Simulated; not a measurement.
## CH5FGeS, SMILES C[S][GeH2][F]: vertical energies of changing the electron count, step by step

With the program's Python interface.

At the Python prompt:
```pycon
>>> import dft as az
>>> def energy_of(molecule, charge=0, unpaired=0):
...     calc = molecule.calculation().basis(gaussian="6-31G*").correlation("mp2")
...     if charge:
...         calc = calc.charge(charge)
...     if unpaired:
...         calc = calc.spin("collinear", total=unpaired)
...     report = calc.run(threads=1).report
...     if report["published_state_doubts"]:
...         print("  doubts:", report["published_state_doubts"])
...     return report["free_energy_ev"]
...
>>> ch5fges = (
...     az.Crystal.molecule()
...     .atom("C", (-0.04, 1.4327, -0.313))
...     .atom("S", (-1.1612, 0.4424, 0.7217))
...     .atom("Ge", (-0.0169, -1.4046, 0.3245))
...     .atom("F", (-0.6321, -2.7372, 1.2075))
...     .atom("H", (-0.0988, 1.0956, -1.3872))
...     .atom("H", (-0.4688, 2.5355, -0.315))
...     .atom("H", (0.9772, 1.4732, 0.0702))
...     .atom("H", (1.5139, -1.1854, 0.8127))
...     .atom("H", (0.0151, -1.6984, -1.1384))
... )
>>> # total-energy differences at one geometry
>>> parent = energy_of(ch5fges, 0, 0)
>>> cation = energy_of(ch5fges, 1, 1)
>>> print(f"E(N)   = {parent:.5f} eV")
E(N)   = -71117.60609 eV
>>> print(f"E(N-1) = {cation:.5f} eV  (1 unpaired)")
E(N-1) = -71108.53195 eV  (1 unpaired)
>>> print(f"vertical ionisation energy {cation - parent:.3f} eV")
vertical ionisation energy 9.074 eV
```

At this unrelaxed geometry removing an electron costs 9.07 eV.

Total energies depend on the basis set; only differences at equal settings carry meaning. The geometry is a force-field or estimated start, not a minimum of this method, and the basis set is short of its limit. All parts are taken at fixed geometry, without zero-point energy. At an unrelaxed start these energies can be a whole eV from those at the minimum, and a small affinity can change sign. Wall time of the script: 5.8 s on 1 thread of Intel(R) Xeon(R) Processor @ 2.30GHz (shared host), peak memory 0.36 GiB.
